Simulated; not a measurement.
# CsZn4Mo: one candidate of a structure search, part 3 of 3

Where does this trial cell of CsZn4Mo go when cell and atoms are let free?

DFT PBE, scalar-relativistic, plane waves, PAW.

## (6) Variant: hubbard.sites [{species: Mo, l: d, u_eff: 2.0}], hubbard.double_counting fll

input.yaml

```yaml
crystal:
  lattice:
    - [5.2173349755, 0.0, 0.0]
    - [-2.6086674878, 4.5183446288, 0.0]
    - [0.0, 0.0, 6.3255407034]
  atoms:
    - { symbol: Cs, position: [0.0, 0.0, 0.0] }
    - { symbol: Zn, position: [0.3333333333, 0.6666666667, 0.5] }
    - { symbol: Zn, position: [0.6666666667, 0.3333333333, 0.5] }
    - { symbol: Zn, position: [0.3333333333, 0.6666666667, 0.0] }
    - { symbol: Zn, position: [0.6666666667, 0.3333333333, 0.0] }
    - { symbol: Mo, position: [0.0, 0.0, 0.5], spin: 2.65 }
basis:
  ecutwfc: 420
kpoints:
  mp_grid: { grid: [12, 12, 8] }
hamiltonian:
  xc: pbe
  hubbard: { sites: [{ species: Mo, l: d, u_eff: 2.0 }], double_counting: fll }
scf:
  occupations: { method: gaussian, width: 0.1 }
output:
  forces: true
  eigenvalues: true
  stress: true
magnetization:
  spin_polarized: true
```

Launch:

```sh
$ dft run input.yaml --threads 1 --pin off --max-ram 2560MiB --backend cpu --events-out ev --progress --plain --runs-dir out
```

Log:

```text
Warning: RAYON_NUM_THREADS=1 ignored (pool sized by the plan → 1); use --threads N
Cs: projections on atomic orbitals take those of the free atom [Kr 4d10] 5s2 5p6 6s1, of charge +0.00 (hamiltonian.pseudopotentials.projection_atoms); the dataset's partial waves leave at most 8.5e-6 of an orbital's norm unspanned inside its sphere
Zn: projections on atomic orbitals take those of the free atom [Ar] 3d10 4s2, of charge +0.00 (hamiltonian.pseudopotentials.projection_atoms); the dataset's partial waves leave at most 6.8e-7 of an orbital's norm unspanned inside its sphere
Mo: projections on atomic orbitals take those of the free atom [Ar 3d10] 4s2 4p6 4d5 5s1, of charge +0.00 (hamiltonian.pseudopotentials.projection_atoms); the dataset's partial waves leave at most 6.0e-6 of an orbital's norm unspanned inside its sphere
Engine: dft, aarch64-unknown-linux-gnu
Pseudopotentials: kind: paw
Pseudopotential: Cs, paw, valence charge 9, recommended cutoff 420 eV (normal), Cs.paw
Pseudopotential: Zn, paw, valence charge 12, recommended cutoff 420 eV (normal), Zn.paw
Pseudopotential: Mo, paw, valence charge 14, recommended cutoff 420 eV (normal), Mo.paw
Functional definition: PBE
  parameter kappa = 0.804
  parameter beta = 0.06672455060314922
  exchange = pbe_x(kappa = kappa, mu = beta*pi^2/3)
  correlation = pbe_c(beta = beta)
Crystal: 6 atoms, lattice volume = 149.117 Å³
Basis set: ecut = 420 eV, 2907 PW (Γ), exchange–correlation on 72×72×90 points (8 copies of the dense FFT grid, shifted against one another)
Bands: 45, of which v1, the nominal top of the filled ones, is band 36 counted from 1 (35 counted from 0)
Symmetry: 24 space group operations
Space group: P6/mmm (ITA 191), of the structure as read, at distance tolerance 5.3e-5 Å
Magnetic group: BNS 191.233 (UNI 1463), of the structure as read, at distance tolerance 5.3e-5 Å
k-points: 95 of 1152
Non-local potential: Cs, projectors of the file, l = 0: 3, l = 1: 2, l = 2: 2, l = 3: 2
Non-local potential: Zn, projectors of the file, l = 0: 2, l = 1: 2, l = 2: 3, l = 3: 1
Non-local potential: Mo, projectors of the file, l = 0: 3, l = 1: 2, l = 2: 2, l = 3: 1
PAW form: soft (Blöchl's): semilocal exchange-correlation on the pseudo side does not see the compensation charge
PAW one-centre angular grid: Cs, 194 points (default); XC on 64 Gauss nodes
PAW one-centre angular grid: Zn, 590 points (default); XC on 64 Gauss nodes
PAW one-centre angular grid: Mo, 590 points (default); XC on 64 Gauss nodes
Initial density: superposition of atomic densities (chi_scale 0.1, normalization cell, long waves kept (reshape's long-wave potential 0.00 eV rms))
Starting moments: Σ|m| = 2.65 μB on 1 of 6 sites
Initial wavefunctions: pseudopotential atomic-orbital guess
Functional: x = pbe(κ = 0.804, μ = 0.2195149727645171), c = pbe(β = 0.06672455060314922)
SCF iter   1: F=—  HF=-23900.056673 eV  |F-HF|=—  |Δ(HF+E_count)|=         —  Δρ=7.35e-2 (↑7.35e-2 ↓3.08e-2)  dr2=4.69e1  dr2_m=1.24e0  M=2.203 μB ∫|m|=2.343 μB  β_m=0.30  ethr=3.10e-3  ⟨swp⟩=8.8  Hψ=38001  notcnv=0  defer=2
preconditioner: auto → Kerker (q_TF=auto, 2.411 Å⁻¹)  [metal: Δε(μ)=0.006 eV  Ē_g=8.579 eV  σ=0.100 eV  W_gap=0.03  n_scr=28 (ndim 8)  ℏωp=23.7 eV  f_vac=0.000  D(μ)=5.57/eV (n_scr^D=40)]
spin=Collinear: Kerker preconditioning applied to the charge; magnetization (m = ρ↑ − ρ↓) channel mixes plain (no charge-response kernel on spin).
SCF iter   2: F=—  HF=-23895.708091 eV  |F-HF|=—  |Δ(HF+E_count)|=    4.35e0  Δρ=2.45e-2 (↑1.87e-2 ↓2.45e-2)  dr2=6.67e0  dr2_m=2.70e-1  M=3.471 μB ∫|m|=3.757 μB  β_m=1.00  ethr=3.10e-3  ⟨swp⟩=3.0  Hψ=18988  notcnv=0  defer=452
SCF iter   3: F=—  HF=-23895.689700 eV  |F-HF|=—  |Δ(HF+E_count)|=   1.84e-2  Δρ=1.23e-2 (↑1.23e-2 ↓1.12e-2)  dr2=8.64e-1  dr2_m=1.30e-1  M=3.982 μB ∫|m|=4.524 μB  β_m=1.00  ethr=3.10e-3  ⟨swp⟩=2.6  Hψ=14383  notcnv=0  defer=451
SCF iter   4: F=—  HF=-23895.698174 eV  |F-HF|=—  |Δ(HF+E_count)|=   8.47e-3  Δρ=3.85e-3 (↑3.85e-3 ↓1.98e-3)  dr2=3.70e-2  dr2_m=6.66e-3  M=4.079 μB ∫|m|=4.728 μB  β_m=1.00  ethr=1.22e-3  ⟨swp⟩=2.5  Hψ=15199  notcnv=0  defer=534
SCF iter   5: F=—  HF=-23895.776843 eV  |F-HF|=—  |Δ(HF+E_count)|=   7.87e-2  Δρ=2.17e-3 (↑2.17e-3 ↓1.39e-3)  dr2=1.48e-2  dr2_m=9.06e-4  M=4.099 μB ∫|m|=4.793 μB  β_m=0.30  ethr=5.21e-5  ⟨swp⟩=2.1  Hψ=12056  notcnv=0  defer=535
Mixer restart at iter 5: flushing history
spin-set hold released at iteration 5 (site moments contracting): the magnetisation degrees of freedom join the quasi-Newton model from the next iteration; the mixer history was flushed
SCF iter   6: F=—  HF=-23895.821823 eV  |F-HF|=—  |Δ(HF+E_count)|=   4.50e-2  Δρ=1.81e-3 (↑1.81e-3 ↓1.15e-3)  dr2=1.04e-2  dr2_m=8.03e-4  M=4.113 μB ∫|m|=4.814 μB  β_m=0.65  ethr=2.09e-5  ⟨swp⟩=1.4  Hψ=8113  notcnv=0  defer=535
SCF iter   7: F=—  HF=-23895.869667 eV  |F-HF|=—  |Δ(HF+E_count)|=   4.78e-2  Δρ=3.98e-4 (↑3.42e-4 ↓3.98e-4)  dr2=1.05e-3  dr2_m=9.48e-5  M=4.153 μB ∫|m|=4.877 μB  β_m=0.82  ethr=1.46e-5  ⟨swp⟩=2.0  Hψ=15337  notcnv=0  defer=535
SCF iter   8: F=—  HF=-23895.870001 eV  |F-HF|=—  |Δ(HF+E_count)|=   3.34e-4  Δρ=2.13e-4 (↑2.00e-4 ↓2.13e-4)  dr2=3.84e-4  dr2_m=2.03e-5  M=4.159 μB ∫|m|=4.889 μB  β_m=0.91  ethr=1.48e-6  ⟨swp⟩=2.4  Hψ=13991  notcnv=0  defer=527
SCF iter   9: F=—  HF=-23895.870097 eV  |F-HF|=—  |Δ(HF+E_count)|=   9.66e-5  Δρ=2.58e-4 (↑2.50e-4 ↓2.58e-4)  dr2=2.75e-4  dr2_m=1.63e-6  M=4.162 μB ∫|m|=4.894 μB  β_m=0.70  ethr=5.41e-7  ⟨swp⟩=2.0  Hψ=13640  notcnv=0  defer=527
SCF iter  10: F=—  HF=-23895.869968 eV  |F-HF|=—  |Δ(HF+E_count)|=   1.29e-4  Δρ=3.52e-5 (↑3.50e-5 ↓3.52e-5)  dr2=2.54e-5  dr2_m=1.06e-7  M=4.163 μB ∫|m|=4.896 μB  β_m=0.82  ethr=3.87e-7  ⟨swp⟩=2.0  Hψ=12844  notcnv=0  defer=527
SCF iter  11: F=—  HF=-23895.869963 eV  |F-HF|=—  |Δ(HF+E_count)|=   4.93e-6  Δρ=1.61e-5 (↑1.41e-5 ↓1.61e-5)  dr2=8.50e-7  dr2_m=1.70e-7  M=4.163 μB ∫|m|=4.896 μB  β_m=0.91  ethr=3.57e-8  ⟨swp⟩=2.3  Hψ=14323  notcnv=0  defer=533
SCF iter  12: F=—  HF=-23895.869964 eV  |F-HF|=—  |Δ(HF+E_count)|=   7.87e-7  Δρ=1.08e-5 (↑1.06e-5 ↓1.08e-5)  dr2=4.52e-7  dr2_m=1.14e-8  M=4.162 μB ∫|m|=4.896 μB  β_m=0.80  ethr=1.20e-9  ⟨swp⟩=2.0  Hψ=13788  notcnv=0  defer=533
SCF iter  13: F=—  HF=-23895.869964 eV  |F-HF|=—  |Δ(HF+E_count)|=   1.35e-7  Δρ=4.88e-6 (↑4.19e-6 ↓4.88e-6)  dr2=9.32e-8  dr2_m=4.20e-9  M=4.162 μB ∫|m|=4.896 μB  β_m=0.72  ethr=1.41e-10  ⟨swp⟩=10.1  Hψ=42736  notcnv=0
SCF iter  14: F=-23895.869964 eV  HF=-23895.869964 eV  |F-HF|=1.95e-8  |Δ(HF+E_count)|=   3.29e-8  Δρ=2.05e-6 (↑1.54e-6 ↓2.05e-6)  dr2=2.88e-8  dr2_m=6.58e-10  M=4.162 μB ∫|m|=4.896 μB  ethr=1.31e-10  ⟨swp⟩=3.7  Hψ=23863  notcnv=0
SCF 1 converged in 14 iterations: F = -23895.869964 eV  dr2 = 2.88e-8
SCF converged after 14 iterations
Magnetization: 4.1621 μB (37.5811 up, 33.4189 down)
Absolute magnetization: 4.8932 μB (∫|ρ↑−ρ↓|, with the PAW one-centre terms)
Spin contamination: 0.4006 ħ² per cell (⟨S²⟩ above its minimum at these occupations)
Per-site moments (μB) at R_I (Å): [(0.05440187644020329, 1.2425447729249586), (-0.03494291051697635, 1.2425447729249586), (-0.03494291051697655, 1.2425447729249586), (-0.029098097378642357, 1.2425447729249586), (-0.02909809737864222, 1.2425447729249586), (3.492617191757171, 1.2425447729249586)]
Free energy (F): -23895.869964 eV
Harris-Foulkes:  -23895.869964 eV  (|F-HF|=1.95e-8)
Internal energy: -23895.858405 eV  (E = F + TS)
E sigma→0 (E₀):  -23895.864184 eV
Entropy (-TS):   -0.011559 eV (-1.926 meV/atom)
Fermi energy:    8.206540 eV
--- Per-component energies (eV) ---
  E_band       = -170.004684
  E_kinetic    = 1105.345405
  E_local      = -8828.299163  (includes V_loc(G=0)·N_el)
  E_nonlocal   = 2625.535360
  E_hartree    = 3614.623624
  E_xc         = -902.835431
  E_vxc        = -557.594765  (∫ρ·V_xc dr)
  E_hubbard    = 0.701181  (on-site DFT+U / exact-exchange correction)
  E_vhub       = -3.942733  (the Hubbard potential's part of the band-sum identity)
  E_paw        = -15572.730741  (= ΣΔE_a)
  E_vpaw       = -1740.294434  (= ΣTr[D̂ρ^β])
  E_aug_tail   = -0.001406  (compensation charges beyond the density's cutoff)
  E_ewald      = -5938.197234
  E_smearing   = -0.011559  (= −TS)
  E_closure    = 0.000000  (closes the sum)
  Σ components = -23895.869964   (vs F -23895.869964, Δ=0.00e0)
--- Forces (eV/Å), atoms counted from 1 ---
  atom   1  Cs    -0.00000000    -0.00000000     0.00000000
  atom   2  Zn     0.00000000     0.00000000    -0.00000000
  atom   3  Zn    -0.00000000    -0.00000000     0.00000000
  atom   4  Zn    -0.00000000     0.00000000     0.00000000
  atom   5  Zn     0.00000000    -0.00000000    -0.00000000
  atom   6  Mo     0.00000000     0.00000000     0.00000000
  max |Σ_I F_I| component: 6.48e-17 eV/Å
--- Stress (GPa, compression-positive) ---
        1.951124       0.000000      -0.000000
        0.000000       1.951124      -0.000000
       -0.000000      -0.000000       0.666805
  P = ⅓ Tr σ = 1.5230 GPa (15.230 kbar)
--- Band table (eV; the first three rows and the last of 190) ---
  k-point 0 ↑: bands = ["-53.5859", "-27.9629", "-27.7408", "-27.7408", "-14.2399", "-1.6016", "-1.6016", "-1.4047", "0.8647", "0.8916", "0.8916", "0.9541", "0.9541", "1.0661", "1.0965", "1.0965", "1.1180", "1.3762", "1.3762", "1.4210", "1.4210", "1.4224", "1.4224", "1.4651", "1.4651", "1.5285", "1.5285", "1.5816", "1.6178", "4.3641", "5.1038", "5.1038", "5.3659", "5.5869", "5.5869", "7.2003", "7.3818", "8.1287", "8.1287", "10.5326", "10.9415", "10.9415", "11.6629", "12.2118", "12.6489"]
  k-point 1 ↑: bands = ["-53.5859", "-27.9630", "-27.7408", "-27.7408", "-14.2364", "-1.6047", "-1.6047", "-1.4629", "0.8701", "0.8916", "0.8916", "0.9562", "0.9562", "1.0751", "1.0980", "1.0980", "1.1229", "1.3753", "1.3753", "1.4171", "1.4171", "1.4230", "1.4230", "1.4645", "1.4645", "1.5283", "1.5283", "1.5732", "1.6792", "4.1493", "5.1153", "5.1153", "5.5407", "5.6207", "5.6207", "7.4285", "7.4645", "8.1096", "8.1096", "10.0639", "10.7966", "10.7966", "12.2630", "12.2669", "12.5314"]
  k-point 2 ↑: bands = ["-53.5859", "-27.9631", "-27.7408", "-27.7408", "-14.2277", "-1.6122", "-1.6122", "-1.5950", "0.8811", "0.8915", "0.8915", "0.9614", "0.9614", "1.0982", "1.1016", "1.1016", "1.1306", "1.3732", "1.3732", "1.4088", "1.4088", "1.4232", "1.4232", "1.4630", "1.4630", "1.5278", "1.5278", "1.5515", "1.8597", "3.6756", "5.1435", "5.1435", "5.7054", "5.7054", "6.0047", "7.5670", "8.0590", "8.0630", "8.0630", "9.3986", "10.4915", "10.4915", "12.3177", "12.3177", "12.3208"]
  k-point 94 ↓: bands = ["-51.3256", "-25.3312", "-25.2689", "-25.2689", "-14.1513", "-1.8046", "-1.8046", "-1.3583", "0.7455", "0.8134", "0.8134", "1.0025", "1.0185", "1.0185", "1.1376", "1.1376", "1.1376", "1.1492", "1.2448", "1.3115", "1.3115", "1.3535", "1.4600", "1.4600", "1.5110", "1.5110", "1.5570", "1.6787", "4.3420", "4.3420", "5.4639", "5.4639", "6.9808", "8.1478", "9.7893", "9.7893", "9.9811", "9.9811", "11.1419", "11.3541", "11.3541", "11.6135", "12.4012", "12.4012", "13.3055"]
Occupation matrices written to <dir>
```

Run time: 4.4 min. Hardware: 1 thread of Arm Neoverse N1, shared host; peak memory 1.3 GiB.

```tsv
run	ending	energy change	pressure (GPa)	gap (eV)	abs. moment (μB)	force (eV/Å)	cycles	time
step 5	converged	0	0.0	0.00	4.27	0.00	-	34 min
variant	converged	+149.4 meV/atom (Hubbard term changed: no physical gain or loss)	1.5	0.00	4.89	0.00	14	4.4 min
```

Changing the Hubbard U and double counting of the Hubbard term moves the energy by +149.4 meV/atom, and the pressure goes from 0.0 to 1.5 GPa and the absolute moment goes from 4.27 to 4.89 μB. The U term adds an energy of its own, so the shift says nothing about which run is better.

## (7) Second relaxation, mesh chosen anew

input.yaml

```yaml
crystal:
  lattice:
    - [5.2173349755, 0.0, 0.0]
    - [-2.6086674878, 4.5183446288, 0.0]
    - [0.0, 0.0, 6.3255407034]
  atoms:
    - { symbol: Cs, position: [0.0, 0.0, 0.0] }
    - { symbol: Zn, position: [0.3333333333, 0.6666666667, 0.5] }
    - { symbol: Zn, position: [0.6666666667, 0.3333333333, 0.5] }
    - { symbol: Zn, position: [0.3333333333, 0.6666666667, 0.0] }
    - { symbol: Zn, position: [0.6666666667, 0.3333333333, 0.0] }
    - { symbol: Mo, position: [0.0, 0.0, 0.5], spin: 3.33 }
basis:
  ecutwfc: 420
kpoints:
  mp_grid: { grid: [12, 12, 6] }
hamiltonian:
  xc: pbe
scf:
  occupations: { method: gaussian, width: 0.1 }
output:
  forces: true
  stress: true
  eigenvalues: true
  populations: true
  write_density: true
  write_potential: true
  elf: true
  volumetric_format: npy
magnetization:
  spin_polarized: true
relax:
  adjacent_minimum: "off"
  f_tol: 0.01
  max_steps: 80
  cell: { stress_tol: 0.05 }
```

Launch:

```sh
$ dft run input.yaml --threads 1 --pin off --max-ram 2560MiB --backend cpu --events-out ev --progress --plain --runs-dir out
```

Log:

```text
Warning: RAYON_NUM_THREADS=1 ignored (pool sized by the plan → 1); use --threads N
Engine: dft, aarch64-unknown-linux-gnu
Pseudopotentials: kind: paw
Pseudopotential: Cs, paw, valence charge 9, recommended cutoff 420 eV (normal), Cs.paw
Pseudopotential: Zn, paw, valence charge 12, recommended cutoff 420 eV (normal), Zn.paw
Pseudopotential: Mo, paw, valence charge 14, recommended cutoff 420 eV (normal), Mo.paw
Functional definition: PBE
  parameter kappa = 0.804
  parameter beta = 0.06672455060314922
  exchange = pbe_x(kappa = kappa, mu = beta*pi^2/3)
  correlation = pbe_c(beta = beta)
Crystal: 6 atoms, lattice volume = 149.117 Å³
Basis set: ecut = 420 eV, 2907 PW (Γ), exchange–correlation on 72×72×90 points (8 copies of the dense FFT grid, shifted against one another)
Bands: 45, of which v1, the nominal top of the filled ones, is band 36 counted from 1 (35 counted from 0)
Symmetry: 24 space group operations
Space group: P6/mmm (ITA 191), of the structure as read, at distance tolerance 5.3e-5 Å
Magnetic group: BNS 191.233 (UNI 1463), of the structure as read, at distance tolerance 5.3e-5 Å
k-points: 76 of 864
Non-local potential: Cs, projectors of the file, l = 0: 3, l = 1: 2, l = 2: 2, l = 3: 2
Non-local potential: Zn, projectors of the file, l = 0: 2, l = 1: 2, l = 2: 3, l = 3: 1
Non-local potential: Mo, projectors of the file, l = 0: 3, l = 1: 2, l = 2: 2, l = 3: 1
PAW form: soft (Blöchl's): semilocal exchange-correlation on the pseudo side does not see the compensation charge
PAW one-centre angular grid: Cs, 194 points (default); XC on 64 Gauss nodes
PAW one-centre angular grid: Zn, 590 points (default); XC on 64 Gauss nodes
PAW one-centre angular grid: Mo, 590 points (default); XC on 64 Gauss nodes
Initial density: superposition of atomic densities (chi_scale 0.1, normalization cell, long waves kept (reshape's long-wave potential 0.00 eV rms))
Starting moments: Σ|m| = 3.33 μB on 1 of 6 sites
Initial wavefunctions: pseudopotential atomic-orbital guess
Functional: x = pbe(κ = 0.804, μ = 0.2195149727645171), c = pbe(β = 0.06672455060314922)
SCF iter   1: F=—  HF=-23898.663718 eV  |F-HF|=—  |Δ(HF+E_count)|=         —  Δρ=3.96e-2 (↑3.96e-2 ↓2.68e-2)  dr2=1.97e1  dr2_m=1.13e-1  M=3.404 μB ∫|m|=3.650 μB  β_m=0.30  ethr=3.10e-3  ⟨swp⟩=9.0  Hψ=30524  notcnv=0
Mixer restart at iter 1: flushing history
preconditioner: auto → Kerker (q_TF=auto, 2.411 Å⁻¹)  [metal: Δε(μ)=0.004 eV  Ē_g=8.785 eV  σ=0.100 eV  W_gap=0.02  n_scr=28 (ndim 8)  ℏωp=24.1 eV  f_vac=0.000  D(μ)=3.54/eV (n_scr^D=22)]
spin=Collinear: Kerker preconditioning applied to the charge; magnetization (m = ρ↑ − ρ↓) channel mixes plain (no charge-response kernel on spin).
SCF iter   2: F=—  HF=-23897.915270 eV  |F-HF|=—  |Δ(HF+E_count)|=   7.48e-1  Δρ=2.23e-2 (↑2.23e-2 ↓1.90e-2)  dr2=9.09e0  dr2_m=2.45e-2  M=3.375 μB ∫|m|=3.688 μB  β_m=0.54  ethr=3.10e-3  ⟨swp⟩=2.7  Hψ=14790  notcnv=0  defer=368
SCF iter   3: F=—  HF=-23896.446359 eV  |F-HF|=—  |Δ(HF+E_count)|=    1.47e0  Δρ=1.04e-2 (↑1.04e-2 ↓6.94e-3)  dr2=5.69e-1  dr2_m=3.28e-2  M=3.484 μB ∫|m|=3.890 μB  β_m=0.54  ethr=3.10e-3  ⟨swp⟩=3.1  Hψ=15041  notcnv=0  defer=374
SCF iter   4: F=—  HF=-23896.615820 eV  |F-HF|=—  |Δ(HF+E_count)|=   1.69e-1  Δρ=6.75e-3 (↑6.75e-3 ↓3.86e-3)  dr2=1.74e-1  dr2_m=1.49e-2  M=3.551 μB ∫|m|=3.977 μB  β_m=0.65  ethr=8.01e-4  ⟨swp⟩=2.2  Hψ=11771  notcnv=0  defer=406
SCF iter   5: F=—  HF=-23896.754051 eV  |F-HF|=—  |Δ(HF+E_count)|=         —  Δρ=4.47e-3 (↑4.47e-3 ↓3.17e-3)  dr2=4.20e-2  dr2_m=1.59e-2  M=3.759 μB ∫|m|=4.208 μB  β_m=0.65  ethr=2.45e-4  ⟨swp⟩=2.0  Hψ=12015  notcnv=0  defer=409
Mixer restart at iter 5: flushing history
SCF iter   6: F=—  HF=-23896.765096 eV  |F-HF|=—  |Δ(HF+E_count)|=   1.10e-2  Δρ=2.18e-3 (↑2.18e-3 ↓1.38e-3)  dr2=1.75e-2  dr2_m=3.17e-3  M=3.781 μB ∫|m|=4.247 μB  β_m=0.82  ethr=5.92e-5  ⟨swp⟩=2.6  Hψ=12795  notcnv=0  defer=403
SCF iter   7: F=—  HF=-23896.771442 eV  |F-HF|=—  |Δ(HF+E_count)|=   6.35e-3  Δρ=1.73e-3 (↑1.73e-3 ↓1.73e-3)  dr2=9.56e-3  dr2_m=4.83e-4  M=3.795 μB ∫|m|=4.273 μB  β_m=0.60  ethr=2.46e-5  ⟨swp⟩=2.0  Hψ=11406  notcnv=0  defer=403
Error: SIGTERM received: cancelled by the caller after 7 completed SCF iterations
```

It took 98 s on 1 thread of Arm Neoverse N1, shared host.

It was stopped at the time limit.

## (8) Results

This closing draws on all 3 parts. Changes of volume or cell count from the first structure of part 1.

| quantity | value |
| --- | --- |
| symmetry at the end (tolerance 0.05 Å) | space group P6/mmm (No. 191) |
| conventional cell | a = 5.217 Å, b = 5.217 Å, c = 6.326 Å, α = 90.00°, β = 90.00°, γ = 120.00° |
| volume | 24.85 Å³/atom |
| energy over the elements | +1.02 eV/atom |
| gap on the mesh | none (metal) |
| total moment | 3.66 μB/cell |

In words: The space group P6/mmm (No. 191) is kept, and the volume per atom grows by 19.0 % from the first guess. With a positive formation energy it can't be a ground state. No finished test with a distortion of lower symmetry is shown, so the end may be a saddle point. Other magnetic orders were not searched.
